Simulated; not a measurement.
CH6GeSSi, SMILES [SiH3][C](=S)[GeH3], a geometry optimisation

With the DFT code, driven from Python.

Notebook, run cell by cell (the value of a cell's last expression is shown):

**Cell 1**
```python
import warnings

import dft as az
import numpy as np
import pandas as pd

config = {
    "basis_set": "def2-SVP",
    "xc": "r2scan",
    "vdw": "d4",
}
```

**Cell 2**
```python
warnings.simplefilter("ignore", az.DeckWarning)

system = (
    az.Crystal.molecule()
    .atom("Si", (-0.5072, 1.0501, -1.0738))
    .atom("C", (0.3572, -0.4079, -0.5344))
    .atom("S", (1.0432, -1.1971, -1.5027))
    .atom("Ge", (0.4343, -0.8967, 1.3161))
    .atom("H", (-1.5787, 0.7018, -2.0843))
    .atom("H", (-1.2039, 1.752, 0.0668))
    .atom("H", (0.4102, 2.0447, -1.7003))
    .atom("H", (-0.2155, -2.3056, 1.4614))
    .atom("H", (-0.4752, 0.1233, 2.1807))
    .atom("H", (1.8187, -0.9156, 1.8735))
)

calc = (
    system.calculation()
    .basis(gaussian=config["basis_set"])
    .functional(config["xc"], dispersion=config["vdw"])
    .accuracy("medium")
    .scf(lower_state_search="off")
)
symbols = [site.symbol for site in system.cartesian_sites]
start = np.array([site.position_ang for site in system.cartesian_sites], dtype=float)
def progress(event):
    if event["event"] == "relax_step":
        row = event["data"]
        print(f"step {row['step']:3d}  E = {row['lagrangian_ev']:.6f} eV  max force {row['allowed_force_max_ev_ang']:.4f} eV/A")
```

**Cell 3**
```python
rep = calc.relax(force_tolerance=0.01).session().plan().execute(on_event=progress).report
end = np.array(rep["positions_ang"])
```
Output:
```text
step   1  E = -76347.007982 eV  max force 10.3067 eV/A
step   2  E = -76348.329979 eV  max force 3.8159 eV/A
step   3  E = -76348.621704 eV  max force 1.1922 eV/A
step   4  E = -76348.664827 eV  max force 0.2360 eV/A
step   5  E = -76348.667519 eV  max force 0.0568 eV/A
step   6  E = -76348.667949 eV  max force 0.0106 eV/A
step   7  E = -76348.668260 eV  max force 0.0388 eV/A
step   8  E = -76348.668005 eV  max force 0.1208 eV/A
step   9  E = -76348.669009 eV  max force 0.0490 eV/A
step  10  E = -76348.670095 eV  max force 0.1146 eV/A
step  11  E = -76348.670996 eV  max force 0.1121 eV/A
step  12  E = -76348.671702 eV  max force 0.2135 eV/A
step  13  E = -76348.674871 eV  max force 0.1254 eV/A
step  14  E = -76348.679851 eV  max force 0.0360 eV/A
step  15  E = -76348.683434 eV  max force 0.1332 eV/A
step  16  E = -76348.686223 eV  max force 0.0971 eV/A
step  17  E = -76348.689577 eV  max force 0.1005 eV/A
step  18  E = -76348.691487 eV  max force 0.0621 eV/A
step  19  E = -76348.692040 eV  max force 0.0335 eV/A
step  20  E = -76348.692388 eV  max force 0.0096 eV/A
step  21  E = -76348.692558 eV  max force 0.0101 eV/A
step  22  E = -76348.692589 eV  max force 0.0065 eV/A
```

**Cell 4**
```python
print("reference energy %16.6f eV" % rep["reference_energy_ev"])
print("total energy     %16.6f eV" % rep["free_energy_ev"])
print("occupied (up, down):", rep["n_occupied"], " virtual:", rep["n_virtual"], " frozen:", rep["n_frozen"])
```
Output:
```text
reference energy    -76348.628694 eV
total energy        -76348.692600 eV
occupied (up, down): [37, 37]  virtual: [75, 75]  frozen: 0
```

**Cell 5**
```python
print("bond        before    after (A)")
for i, j in [(0, 1), (0, 4), (0, 5), (0, 6), (1, 2), (1, 3), (3, 7), (3, 8), (3, 9)]:
    d0, d1 = (np.linalg.norm(xyz[i] - xyz[j]) for xyz in (start, end))
    print(f"{symbols[i]}{i}-{symbols[j]}{j}".ljust(10), f"{d0:8.4f} {d1:8.4f}")

charges = rep["charge_distribution"]
table = pd.DataFrame({"atom": symbols, "mulliken": charges["mulliken_charges_e"], "lowdin": charges["lowdin_charges_e"]})
print(table.round(3).to_string())
print("dipole (e A):", np.round(charges["dipole_moment_e_ang"], 4) + 0.0)
```
Output:
```text
bond        before    after (A)
Si0-C1       1.7787   1.9022
Si0-H4       1.5135   1.4934
Si0-H5       1.5096   1.4959
Si0-H6       1.4911   1.4898
C1-S2        1.4251   1.6360
C1-Ge3       1.9155   1.9734
Ge3-H7       1.5583   1.5397
Ge3-H8       1.6171   1.5393
Ge3-H9       1.4925   1.5311
  atom  mulliken  lowdin
0   Si     0.465   0.321
1    C    -0.483  -0.386
2    S    -0.046   0.245
3   Ge     0.391   0.147
4    H    -0.051  -0.063
5    H    -0.081  -0.078
6    H    -0.052  -0.066
7    H    -0.053  -0.042
8    H    -0.049  -0.040
9    H    -0.041  -0.039
dipole (e A): [-0.1968  0.0579  0.1779]
```

What to keep in mind:
- The settings weren't tested for convergence.
- The end point is the stationary point reached from this start; no frequency run checks that it is a minimum, and the basis set is modest.
- The Löwdin charges here are taken after orthogonalising the functions within each atom; they differ from plain Löwdin charges, and their signs can be unphysical.
- Total less reference energy is the dispersion correction.
- Run time: 100 s on 1 thread of Arm Neoverse V2, with other jobs on the host, peak memory 0.27 GiB.

(Lines on the test bed's own set-up are left out of the output.)
